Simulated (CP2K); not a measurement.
**PBE/DZVP-MOLOPT-SR-GTH (core potential) run of GeCl2 (germanium dichloride)**

What is the energy change on altering one bond length of GeCl2 (germanium dichloride) at PBE/DZVP-MOLOPT-SR-GTH (core potential)? 

The results are computed with CP2K 2026.2.

## Step 1: The molecule

The species is GeCl2 (3 atoms), meant as a singlet with charge 0. As SMILES, `Cl[Ge]Cl`. Geometry: relaxed at PBE0-D4/def2-TZVP.

Bond lengths: Cl1–Ge2 2.182 Å, Ge2–Cl3 2.182 Å. Angles: Cl1–Ge2–Cl3 100.0°.

## Step 2: The energy at PBE/DZVP-MOLOPT-SR-GTH (core potential)

job.inp reads:

```
&global
 project job
 run_type ENERGY
 print_level MEDIUM
&end global
&force_eval
 method QS
 &dft
  basis_set_file_name BASIS_MOLOPT
  potential_file_name GTH_POTENTIALS
  ! Quickstep
  &qs
   method GPW
   eps_default 1.0E-10
  &end qs
  ! real-space grids
  &mgrid
   cutoff 400
   rel_cutoff 50
   ngrids 4
  &end mgrid
  ! cluster boundary conditions
  &poisson
   periodic NONE
   poisson_solver MULTIPOLE
  &end poisson
  &scf
   scf_guess ATOMIC
   eps_scf 1.0E-06
   max_scf 150
   added_mos 3
   &diagonalization
    algorithm STANDARD
   &end diagonalization
   &mixing
    method PULAY_MIXING
    alpha 0.2
    nbuffer 4
   &end mixing
  &end scf
  &xc
   &xc_functional PBE
   &end xc_functional
  &end xc
  &print
   &moments
    periodic F
    reference COM
    max_moment 1
   &end moments
   &mo ON
    energies T
    occupation_numbers T
    ndigits 6
    &each
     qs_scf 0
    &end each
    add_last NUMERIC
   &end mo
   &hirshfeld OFF
   &end hirshfeld
  &end print
 &end dft
 &subsys
  ! vacuum box
  &cell
   abc 7.9 10.3 8.3
   periodic NONE
  &end cell
  &coord
   SCALED T
   Cl   0.48757848   0.33999126   0.57558795
   Ge   0.44254177   0.50978252   0.42441205
   Cl   0.55745823   0.66000874   0.57396506
  &end coord
  &kind Cl
   basis_set DZVP-MOLOPT-SR-GTH-q7
   potential GTH-PBE-q7
  &end kind
  &kind Ge
   basis_set DZVP-MOLOPT-SR-GTH-q4
   potential GTH-PBE-q4
  &end kind
 &end subsys
&end force_eval
```

Run with:

```console
$ OMP_NUM_THREADS=1 cp2k.psmp -i job.inp -o job.out
```

Standard output:

```text
CP2K| version string:                                       CP2K version 2026.2
[...]
 GLOBAL| Method name                                                        CP2K
[...]
 GLOBAL| Run type                                                         ENERGY
[...]
 DFT| Spin restricted Kohn-Sham (RKS) calculation                            RKS
 DFT| Multiplicity                                                             1
[...]
 DFT| Charge                                                                   0
[...]
 FUNCTIONAL| PBE:
 QS| Method:                                                                 GPW
[...]
 QS| Density cutoff [a.u.]:                                                200.0
[...]
 QS| Relative density cutoff [a.u.]:                                        25.0
[...]
                             - Atoms:                                          3
[...]
                             - Spherical basis functions:                     39
[...]
 Number of electrons:                                                         18
[...]
     1 NoMix/Diag. 0.20E+00    1.2     0.52455606       -33.8504465561 -3.39E+01
[...]
    18 Pulay/Diag. 0.20E+00    1.7     0.00000036       -33.9297471805  1.36E-06
  *** SCF run converged in    18 steps ***
[...]
  Overlap energy of the core charge distribution:               0.00000001628012
  Self energy of the core charge distribution:                -75.78589979543936
  Core Hamiltonian energy:                                     17.43562916199154
  Hartree energy:                                              31.35209324292306
  Exchange-correlation energy:                                 -6.93156980621561
  Total energy:                                               -33.92974718046025
[...]
                     Mulliken Population Analysis
 #  Atom  Element  Kind  Atomic population                           Net charge
       1     Cl       1          7.252765                             -0.252765
       2     Ge       2          3.494028                              0.505972
       3     Cl       1          7.253207                             -0.253207
 # Total charge                             18.000000                  0.000000
[...]
  Dipole moment [Debye]
    X= -0.9474821E+00 Y=  0.1504666E+00 Z= -0.1862999E+01  Total=      2.0955019
 ENERGY| Total FORCE_EVAL ( QS ) energy [hartree]            -33.929747180460254
[...]
```

It took 31 s on 1 thread of Intel Xeon Platinum 8259CL at 2.50GHz (Skylake/Cascade Lake), shared host; peak memory 0.79 GiB.

## Step 3: The distorted shape at the same level

gas.inp reads:

```
&GLOBAL
 PROJECT_NAME gas
 RUN_TYPE ENERGY
 PRINT_LEVEL MEDIUM
&END GLOBAL

&FORCE_EVAL
 METHOD Quickstep
 &DFT
  BASIS_SET_FILE_NAME BASIS_MOLOPT
  POTENTIAL_FILE_NAME GTH_POTENTIALS
  CHARGE 0
  MULTIPLICITY 1
  &QS
   METHOD GPW
   EPS_DEFAULT 1.0E-10
  &END QS
  &MGRID
   CUTOFF 400
   REL_CUTOFF 50
   NGRIDS 4
  &END MGRID
  &POISSON
   PERIODIC NONE
   POISSON_SOLVER MULTIPOLE
  &END POISSON
  &SCF
   SCF_GUESS ATOMIC
   EPS_SCF 1.0E-06
   MAX_SCF 50
   &OT ON
    MINIMIZER DIIS
    PRECONDITIONER FULL_SINGLE_INVERSE
   &END OT
   &OUTER_SCF
    EPS_SCF 1.0E-06
    MAX_SCF 8
   &END OUTER_SCF
  &END SCF
  &XC
   &XC_FUNCTIONAL PBE
   &END XC_FUNCTIONAL
  &END XC
  &PRINT
   &MOMENTS
    PERIODIC F
    REFERENCE COM
    MAX_MOMENT 1
   &END MOMENTS
   &MO_CUBES
    NLUMO 5
    NHOMO -1
    WRITE_CUBE F
   &END MO_CUBES
   &HIRSHFELD OFF
   &END HIRSHFELD
  &END PRINT
 &END DFT
 &SUBSYS
  &CELL
   ABC [angstrom] 7.9 11.7 9.3
   PERIODIC NONE
  &END CELL
  &COORD
   SCALED T
   Cl   0.52360734   0.29934868   0.62142763
   Ge   0.44254177   0.56840090   0.37857237
   Cl   0.55745823   0.70065132   0.51204441
  &END COORD
  &KIND Cl
   BASIS_SET DZVP-MOLOPT-SR-GTH-q7
   POTENTIAL GTH-PBE-q7
  &END KIND
  &KIND Ge
   BASIS_SET DZVP-MOLOPT-SR-GTH-q4
   POTENTIAL GTH-PBE-q4
  &END KIND
 &END SUBSYS
&END FORCE_EVAL
```

Run with:

```console
$ OMP_NUM_THREADS=1 cp2k.psmp -i gas.inp -o gas.out
```

Standard output:

```text
CP2K| version string:                                       CP2K version 2026.2
[...]
 GLOBAL| Method name                                                        CP2K
[...]
 GLOBAL| Run type                                                         ENERGY
[...]
 DFT| Spin restricted Kohn-Sham (RKS) calculation                            RKS
 DFT| Multiplicity                                                             1
[...]
 DFT| Charge                                                                   0
[...]
 FUNCTIONAL| PBE:
 QS| Method:                                                                 GPW
[...]
 QS| Density cutoff [a.u.]:                                                200.0
[...]
 QS| Relative density cutoff [a.u.]:                                        25.0
[...]
                             - Atoms:                                          3
[...]
                             - Spherical basis functions:                     39
[...]
 Number of electrons:                                                         18
[...]
     1 OT DIIS     0.80E-01    2.2     0.24863216       -32.7262612478 -3.27E+01
[...]
    15 OT DIIS     0.80E-01    2.2     0.00000095       -33.8222272300 -9.78E-11
  *** SCF run converged in    15 steps ***
[...]
  Overlap energy of the core charge distribution:               0.00000000814475
  Self energy of the core charge distribution:                -75.78589979543936
  Core Hamiltonian energy:                                     17.20529419208004
  Hartree energy:                                              31.57132133670794
  Exchange-correlation energy:                                 -6.81294297146921
  Total energy:                                               -33.82222722997585
[...]
                     Mulliken Population Analysis
 #  Atom  Element  Kind  Atomic population                           Net charge
       1     Cl       1          7.451164                             -0.451164
       2     Ge       2          3.392056                              0.607944
       3     Cl       1          7.156780                             -0.156780
 # Total charge                             18.000000                 -0.000000
[...]
  Dipole moment [Debye]
    X= -0.1689659E+01 Y=  0.6036501E+01 Z= -0.5202307E+01  Total=      8.1460598
[...]
 HOMO - LUMO gap [eV] :    0.122393
 ENERGY| Total FORCE_EVAL ( QS ) energy [hartree]            -33.822227229975852
[...]
```

It took 2.6 min on 1 thread of Intel Xeon Platinum 8259CL at 2.50GHz (Skylake/Cascade Lake), shared host; peak memory 0.75 GiB.

## Step 4: What came out

Level: PBE/DZVP-MOLOPT-SR-GTH (core potential).

| quantity | value |
| --- | --- |
| first shape: total energy | -33.92975 Eh |
| first shape: dipole moment | 2.10 D |
| first shape: HOMO energy | -6.84 eV |
| first shape: LUMO energy | -3.55 eV |
| first shape: HOMO–LUMO gap | 3.29 eV |
| distorted shape: total energy | -33.82223 Eh |
| distorted shape: dipole moment | 8.15 D |
| distorted shape: HOMO energy | -5.22 eV |
| distorted shape: LUMO energy | -5.10 eV |
| distorted shape: HOMO–LUMO gap | 0.12 eV |
| energy change with the Cl1–Ge2 bond stretched from 2.182 to 3.927 Å | 2.926 eV |

What this shows: One bond (distorted shape) is far stretched, which a spin-restricted single reference describes badly; a broken-symmetry solution may lie lower. With the Cl1–Ge2 bond stretched from 2.182 to 3.927 Å the energy rises by 2.93 eV (67 kcal/mol). The first shape isn't relaxed at this level, so the change isn't measured from a minimum. A restricted reference can't describe the breaking bond well at this length.
